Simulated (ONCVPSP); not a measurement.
# As: generating and testing an ONCV potential

Do these settings give a usable potential? It is generated, then checked for transferability, scattering, ghosts and hardness.

Program: ONCVPSP 4.0.1. Reference atom: PBE, scalar-relativistic, spherical and spin-unpolarised. All values are calculated.

## (1) Settings

Typed settings, in words:

| Property | Result |
| --- | --- |
| element | arsenic (As, Z = 33) |
| type | optimised norm-conserving Vanderbilt (ONCV) |
| frozen core | [Ne] |
| valence charge | 23 |
| reference configuration | 3s2 3p6 3d10 4s2 4p3 |
| partial waves | 3s+4s: rc 0.90 bohr, ncon 4, nbas 7, qcut 15.3 1/bohr, 3 projectors, debl 2.5 Ha; 3p+4p: rc 1.00 bohr, ncon 4, nbas 7, qcut 12.6 1/bohr, 2 projectors; 3d: rc 0.90 bohr, ncon 4, nbas 8, qcut 18.3 1/bohr, local |
| local potential | the d channel |
| core correction | not asked for |

The outer shells as boxes (Hund's rule for the drawing; the calculation is spin-unpolarised):

```
[Ne] core
3s [↑↓]
3p [↑↓][↑↓][↑↓]
3d [↑↓][↑↓][↑↓][↑↓][↑↓]
4s [↑↓]
4p [↑ ][↑ ][↑ ]
```

An earlier all-electron run gives the scale for the radii.

All-electron outer shells of the reference configuration (PBE, scalar-relativistic, ld1.x):

```tsv
shell	level (eV)	outermost node (bohr)	outermost maximum (bohr)
2s	-1486.76	0.06	0.17
2p	-1303.65	–	0.14
3s	-190.31	0.25	0.52
3p	-133.68	0.22	0.52
3d	-40.65	–	0.47
4s	-14.49	0.73	1.61
4p	-5.19	0.78	2.00
```

## (2) Generation

The input, As.dat:

```
# ATOM AND REFERENCE CONFIGURATION
# atsym  z   nc   nv     iexc    psfile
  As 33.00    3    5        4      upf
#
#   n    l    f
    1    0    2.00
    2    0    2.00
    2    1    6.00
    3    0    2.00
    3    1    6.00
    3    2   10.00
    4    0    2.00
    4    1    3.00
#
# PSEUDOPOTENTIAL AND OPTIMIZATION
# lmax
    2
#
#   l,   rc,      ep,       ncon, nbas, qcut
    0    0.90    0.00    4    7   15.30
    1    1.00    0.00    4    7   12.60
    2    0.90    0.00    4    8   18.30
#
# LOCAL POTENTIAL
# lloc, lpopt,  rc(5),   dvloc0
    2    5    0.90    0.00
#
# VANDERBILT-KLEINMAN-BYLANDER PROJECTORs
# l, nproj, debl
    0    3    2.50
    1    2    3.00
    2    0    3.60
#
# MODEL CORE CHARGE
# icmod, fcfact, rcfact
    0    0.00    0.00
#
# LOG DERIVATIVE ANALYSIS
# epsh1, epsh2, depsh
   -8.00    5.00    0.04
#
# OUTPUT GRID
# rlmax, drl
    6.00    0.01
#
# TEST CONFIGURATIONS
# ncnf
    4
# nvcnf
#   n    l    f
    5
    3    0    2.00
    3    1    6.00
    3    2   10.00
    4    0    2.00
    4    1    2.00
#
    5
    3    0    2.00
    3    1    6.00
    3    2   10.00
    4    0    2.00
    4    1    1.00
#
    5
    3    0    2.00
    3    1    6.00
    3    2   10.00
    4    0    2.00
    4    1    0.00
#
    5
    3    0    2.00
    3    1    6.00
    3    2    9.00
    4    0    2.00
    4    1    3.00
#
```

Run with:

```bash
$ oncvpsp.x < As.dat > As.out
```

What the program wrote to As.out (without the consistency checks and plot data):

```text
ONCVPSP  (Optimized Norm-Conservinng Vanderbilt PSeudopotential)
scalar-relativistic version 4.0.1

#   n    l    f        energy (Ha)
    1    0    2.00    -4.3068475E+02
    2    0    2.00    -5.4637418E+01
    2    1    6.00    -4.7908348E+01
    3    0    2.00    -6.9936029E+00
    3    1    6.00    -4.9125576E+00
    3    2   10.00    -1.4936966E+00
    4    0    2.00    -5.3265325E-01
    4    1    3.00    -1.9091332E-01

Reference configufation results
  iterations    23
  all-electron total energy (Ha)   -2.26080651D+03

Begin loop to  construct optimized pseudo wave functions
and semi-local pseudopoentials for all angular momenta

   Wellstate for l =  0  n =  5
     eigenvalue =   1.9673
     asymptotic potential =   2.4673
     half-point radius =  2.2736

Calculating optimized projector #   1

 for l=   0

    Fraction of norm inside rc  0.905398
    Optimizing pswf for qcut=  15.31 a_B^-1,  ecut= 117.24 Ha
    Residual kinetic energy error=  5.77D-07 Ha

    Energy error per electron        Cutoff
         Ha          eV             Ha
         0.01000     0.27211       63.31
         0.00100     0.02721       79.87
         0.00010     0.00272       93.03
         0.00001     0.00027      103.32

Calculating optimized projector #   2

 for l=   0

    Fraction of norm inside rc  0.045525
    Optimizing pswf for qcut=  15.31 a_B^-1,  ecut= 117.24 Ha
    Residual kinetic energy error=  3.37D-07 Ha

    Energy error per electron        Cutoff
         Ha          eV             Ha
         0.01000     0.27211       50.32
         0.00100     0.02721       71.91
         0.00010     0.00272       88.97
         0.00001     0.00027      101.66

Calculating optimized projector #   3

 for l=   0

    Fraction of norm inside rc  0.035902
    Optimizing pswf for qcut=  15.31 a_B^-1,  ecut= 117.24 Ha
    Residual kinetic energy error=  5.53D-07 Ha

    Energy error per electron        Cutoff
         Ha          eV             Ha
         0.01000     0.27211       51.02
         0.00100     0.02721       73.24
         0.00010     0.00272       90.79
         0.00001     0.00027      104.04

Calculating optimized projector #   1

 for l=   1

    Fraction of norm inside rc  0.926239
    Optimizing pswf for qcut=  12.58 a_B^-1,  ecut=  79.17 Ha
    Residual kinetic energy error=  1.22D-05 Ha

    Energy error per electron        Cutoff
         Ha          eV             Ha
         0.01000     0.27211       50.66
         0.00100     0.02721       62.07
         0.00010     0.00272       71.23
         0.00001     0.00027       82.31

Calculating optimized projector #   2

 for l=   1

    Fraction of norm inside rc  0.030049
    Optimizing pswf for qcut=  12.58 a_B^-1,  ecut=  79.17 Ha
    Residual kinetic energy error=  1.50D-06 Ha

    Energy error per electron        Cutoff
         Ha          eV             Ha
         0.01000     0.27211       36.57
         0.00100     0.02721       50.91
         0.00010     0.00272       62.85
         0.00001     0.00027       72.46

Calculating optimized projector #   1

 for l=   2

    Fraction of norm inside rc  0.787944
    Optimizing pswf for qcut=  18.28 a_B^-1,  ecut= 167.13 Ha
    Residual kinetic energy error=  1.65D-06 Ha

    Energy error per electron        Cutoff
         Ha          eV             Ha
         0.01000     0.27211      112.20
         0.00100     0.02721      131.13
         0.00010     0.00272      145.97
         0.00001     0.00027      157.48

Construct Vanderbilt / Kleinmman-Bylander projectors

B matrix Hermiticity error, ll=   0
   1   2    1.3512E-03
   1   3   -1.6328E-03
   2   3    1.5381E-04

  Orthonormal projector coefficients  5.5910E+01  1.5743E+01 -1.2651E+00

B matrix Hermiticity error, ll=   1
   1   2    6.6519E-04

  Orthonormal projector coefficients  1.7412E+01 -5.6417E+00

Pseudoatom total energy -328.993253

Diagnostic tests using Vanderbilt-Kleinman-Bylander pseudopotentials
  1 or more projectors used as specified by nproj input data

   l    rcore       rmatch      e in        delta e   norm test  slope test

   0   0.9027025   0.9301105  -6.9936029  -0.0000067   1.0003392   1.0003370
   0   0.9027025   0.9301105  -0.5326533   0.0000342   1.0001207   1.0001030
   0   0.9027025   0.9301105   1.9673467   0.0002617   1.0006932   1.0006932

   1   1.0053292   1.0358531  -4.9125576  -0.0000273   1.0003748   1.0003819
   1   1.0053292   1.0358531  -0.1909133   0.0000189   1.0001019   1.0000945

   2   0.9027025   0.9301105  -1.4936966  -0.0000238   0.9999931   1.0000329

 Testing for bound ghosts
   n   l    E NL Schr. Eq   E Basis Diag.   E Cutoff

   1   0       -6.993610       -6.993598    323.50
   2   0       -0.532619       -0.238365    323.50

   2   1       -4.912585       -4.912561    221.49
   3   1       -0.190894        0.129853    221.49

 Testing for highly-localized positive-energy ghosts
       l    <radius>/rc     E Basis Diag.   E Cutoff

       0        0.825322       42.941590    323.50  WARNING - GHOST(+)

Test configuration 0

   n   l     f        eae           eps        diff
   1   0  2.0000 -430.68474654
   2   0  2.0000  -54.63741766
   2   1  6.0000  -47.90834793
   3   0  2.0000   -6.99360286   -6.99360961   -6.74D-06
   3   1  6.0000   -4.91255763   -4.91258492   -2.73D-05
   3   2 10.0000   -1.49369658   -1.49372038   -2.38D-05
   4   0  2.0000   -0.53265325   -0.53261903    3.42D-05
   4   1  3.0000   -0.19091332   -0.19089437    1.89D-05

    Total energies and differences
      AE_ref= -2.26080651D+03  AE_tst= -2.26080651D+03  dif=  0.00D+00
      PS_ref= -3.28993253D+02  PS_tst= -3.28993253D+02  dif=  7.39D-13
      PSP excitation error= -7.39D-13

Test configuration 1

   n   l     f        eae           eps        diff
   1   0  2.0000 -431.04793338
   2   0  2.0000  -54.99773572
   2   1  6.0000  -48.26903610
   3   0  2.0000   -7.35274464   -7.35278688   -4.22D-05
   3   1  6.0000   -5.27167127   -5.27169346   -2.22D-05
   3   2 10.0000   -1.85213267   -1.85220896   -7.63D-05
   4   0  2.0000   -0.85830378   -0.85825901    4.48D-05
   4   1  2.0000   -0.49022998   -0.49019724    3.27D-05

    Total energies and differences
      AE_ref= -2.26080651D+03  AE_tst= -2.26047028D+03  dif=  3.36D-01
      PS_ref= -3.28993253D+02  PS_tst= -3.28657002D+02  dif=  3.36D-01
      PSP excitation error= -2.25D-05

Test configuration 2

   n   l     f        eae           eps        diff
   1   0  2.0000 -431.48242963
   2   0  2.0000  -55.42607330
   2   1  6.0000  -48.69813149
   3   0  2.0000   -7.77848885   -7.77865713   -1.68D-04
   3   1  6.0000   -5.69728781   -5.69734765   -5.98D-05
   3   2 10.0000   -2.27619489   -2.27642276   -2.28D-04
   4   0  2.0000   -1.22918273   -1.22913027    5.25D-05
   4   1  1.0000   -0.83306953   -0.83302115    4.84D-05

    Total energies and differences
      AE_ref= -2.26080651D+03  AE_tst= -2.25981179D+03  dif=  9.95D-01
      PS_ref= -3.28993253D+02  PS_tst= -3.27998459D+02  dif=  9.95D-01
      PSP excitation error= -7.80D-05

Test configuration 3

   n   l     f        eae           eps        diff
   1   0  2.0000 -431.97662462
   2   0  2.0000  -55.91023323
   2   1  6.0000  -49.18349980
   3   0  2.0000   -8.25834629   -8.25876391   -4.18D-04
   3   1  6.0000   -6.17686237   -6.17702680   -1.64D-04
   3   2 10.0000   -2.75313011   -2.75364298   -5.13D-04
   4   0  2.0000   -1.63281311   -1.63275885    5.43D-05

    Total energies and differences
      AE_ref= -2.26080651D+03  AE_tst= -2.25879371D+03  dif=  2.01D+00
      PS_ref= -3.28993253D+02  PS_tst= -3.26980285D+02  dif=  2.01D+00
      PSP excitation error= -1.71D-04

Test configuration 4

   n   l     f        eae           eps        diff
   1   0  2.0000 -431.54171459
   2   0  2.0000  -55.54168771
   2   1  6.0000  -48.80894254
   3   0  2.0000   -7.79203305   -7.79856782   -6.53D-03
   3   1  6.0000   -5.70204567   -5.70696169   -4.92D-03
   3   2  9.0000   -2.26515239   -2.26379769    1.35D-03
   4   0  2.0000   -0.96122768   -0.96152328   -2.96D-04
   4   1  3.0000   -0.55929211   -0.55935624   -6.41D-05

    Total energies and differences
      AE_ref= -2.26080651D+03  AE_tst= -2.25893856D+03  dif=  1.87D+00
      PS_ref= -3.28993253D+02  PS_tst= -3.27125326D+02  dif=  1.87D+00
      PSP excitation error=  2.04D-05
```

It took 5.3 s on 1 thread of Intel Xeon Platinum 8259CL at 2.50GHz, shared host.

Partial waves on a coarse radial grid (AE all-electron, PS pseudo):

| r (bohr) | 3s AE | 3s PS |
| --- | --- | --- |
| 0.050 | 0.1496 | 0.1202 |
| 0.100 | -0.5946 | 0.2504 |
| 0.150 | -0.7669 | 0.3971 |
| 0.200 | -0.4686 | 0.5613 |
| 0.250 | 0.0250 | 0.7378 |
| 0.300 | 0.5203 | 0.9158 |
| 0.350 | 0.9247 | 1.0811 |
| 0.400 | 1.2067 | 1.2190 |
| 0.450 | 1.3735 | 1.3186 |
| 0.500 | 1.4429 | 1.3723 |
| 0.550 | 1.4397 | 1.3798 |
| 0.600 | 1.3860 | 1.3452 |
| 0.650 | 1.2995 | 1.2764 |
| 0.700 | 1.1945 | 1.1838 |
| 0.750 | 1.0813 | 1.0774 |
| 0.800 | 0.9670 | 0.9659 |
| 0.850 | 0.8563 | 0.8560 |
| 0.900 | 0.7523 | 0.7520 |
| 0.950 | 0.6565 | 0.6562 |
| 1.000 | 0.5696 | 0.5694 |
| 1.050 | 0.4920 | 0.4919 |
| 1.100 | 0.4232 | 0.4231 |
| 1.150 | 0.3629 | 0.3627 |
| 1.200 | 0.3102 | 0.3100 |
| 1.250 | 0.2644 | 0.2643 |
| 1.300 | 0.2248 | 0.2248 |

## (3) Transferability, from the output's test configurations

Energies count from the reference configuration 3s2 3p6 3d10 4s2 4p3; the error is all-electron less pseudo.

| valence configuration | charge | ΔE all-electron (eV) | error AE − PS (meV) |
| --- | --- | --- | --- |
| 3s2 3p6 3d10 4s2 4p2 | +1 | 9.149 | -0.6 |
| 3s2 3p6 3d10 4s2 4p1 | +2 | 27.068 | -2.1 |
| 3s2 3p6 3d10 4s2 4p0 | +3 | 54.771 | -4.7 |
| 3s2 3p6 3d9 4s2 4p3 | +1 | 50.829 | +0.6 |

## (4) Scattering by logarithmic derivatives

Taken from the files of the generation run. The phase is arctan(r·R′/R) of the radial function R, unwrapped, with energies in Ha. A pole is an energy at which the radial function vanishes at the test radius. The pseudo phase is shifted by a multiple of π to meet the all-electron one at the reference energy. Levels narrower than the energy grid can be missing from the poles. The last column is the largest difference on the grid between −0.5 and +0.5 Ha.

| channel | radius (bohr) | reference (Ha) | poles AE | poles PS | window around the reference with phases within 0.05 rad (Ha) | largest difference near zero (rad) |
| --- | --- | --- | --- | --- | --- | --- |
| s | 0.91 | -0.53 | -5.02 | -5.02 | the whole range | 0.000 |
| p | 1.02 | -0.19 | -3.75 | -3.75 | the whole range | 0.000 |
| d | 0.91 | -1.49 | 0.50 | 0.64 | below 2.6 | 0.013 |

Phases (rad) along the scan:

| E (Ha) | d AE | d PS | p AE | p PS |
| --- | --- | --- | --- | --- |
| -7.96 | 1.134 | 1.148 | 0.955 | 0.954 |
| -7.24 | 1.091 | 1.108 | 0.742 | 0.742 |
| -6.52 | 1.034 | 1.054 | 0.242 | 0.242 |
| -5.80 | 0.954 | 0.978 | -0.662 | -0.662 |
| -5.08 | 0.834 | 0.864 | -1.220 | -1.220 |
| -4.36 | 0.637 | 0.675 | -1.458 | -1.458 |
| -3.64 | 0.291 | 0.336 | -1.586 | -1.586 |
| -2.92 | -0.262 | -0.230 | -1.672 | -1.672 |
| -2.20 | -0.815 | -0.808 | -1.740 | -1.740 |
| -1.48 | -1.163 | -1.163 | -1.802 | -1.802 |
| -0.76 | -1.366 | -1.363 | -1.864 | -1.864 |
| -0.04 | -1.497 | -1.488 | -1.935 | -1.935 |
| 0.68 | -1.592 | -1.575 | -2.020 | -2.020 |
| 1.40 | -1.669 | -1.643 | -2.133 | -2.133 |
| 2.12 | -1.739 | -1.700 | -2.292 | -2.292 |
| 2.84 | -1.809 | -1.753 | -2.528 | -2.530 |
| 3.56 | -1.884 | -1.806 | -2.876 | -2.881 |
| 4.28 | -1.973 | -1.860 | -3.307 | -3.317 |
| 5.00 | -2.087 | -1.921 | -3.699 | -3.711 |

## (5) Plane-wave cutoff and ghosts

From the same output: the cutoffs (Ha) at which the residual kinetic energy of the hardest occupied pseudo-wave falls to 1 and 0.1 mHa per electron are 131 Ha and 146 Ha.

The program's own ghost test: no bound ghost flagged; GHOST(+) flagged for s at 1168.5 eV.

Cutoff (Ha) at which the first wave of each channel reaches a given error (Ha per electron):

| error | s | p | d |
| --- | --- | --- | --- |
| 1.0e-02 | 63.3 | 50.7 | 112.2 |
| 3.2e-03 | 72.1 | 56.7 | 122.3 |
| 1.0e-03 | 79.9 | 62.1 | 131.1 |
| 3.2e-04 | 86.8 | 66.9 | 138.5 |
| 1.0e-04 | 93.0 | 71.2 | 146.0 |
| 3.2e-05 | 98.1 | 75.4 | 152.0 |
| 1.0e-05 | 103.3 | 82.3 | 157.5 |

## (6) Outcome

| quantity | value |
| --- | --- |
| cutoffs for 1 and 0.1 mHa per electron, occupied waves | 131 Ha and 146 Ha |
| bound ghosts | none found |
| GHOST(+) flags | s at 1169 eV |
| largest test error (AE − PS) | -4.7 meV, for 3s2 3p6 3d10 4s2 4p0 |
| largest phase difference near zero energy, channels read | 0.013 rad |

By total energies transferability is very good: the largest error is 4.7 meV on 54.8 eV, for 3s2 3p6 3d10 4s2 4p0. The potential is very hard: the looser tolerance needs 131 Ha. At the looser tolerance the 3d wave is the slowest; 3s needs 80 Ha. It is free of bound ghosts as far as tested. Near zero energy the phases of the channels with partial waves agree within 0.013 rad. The program also flags highly localised states, GHOST(+) (s). All of this concerns the isolated atom, not yet a solid.
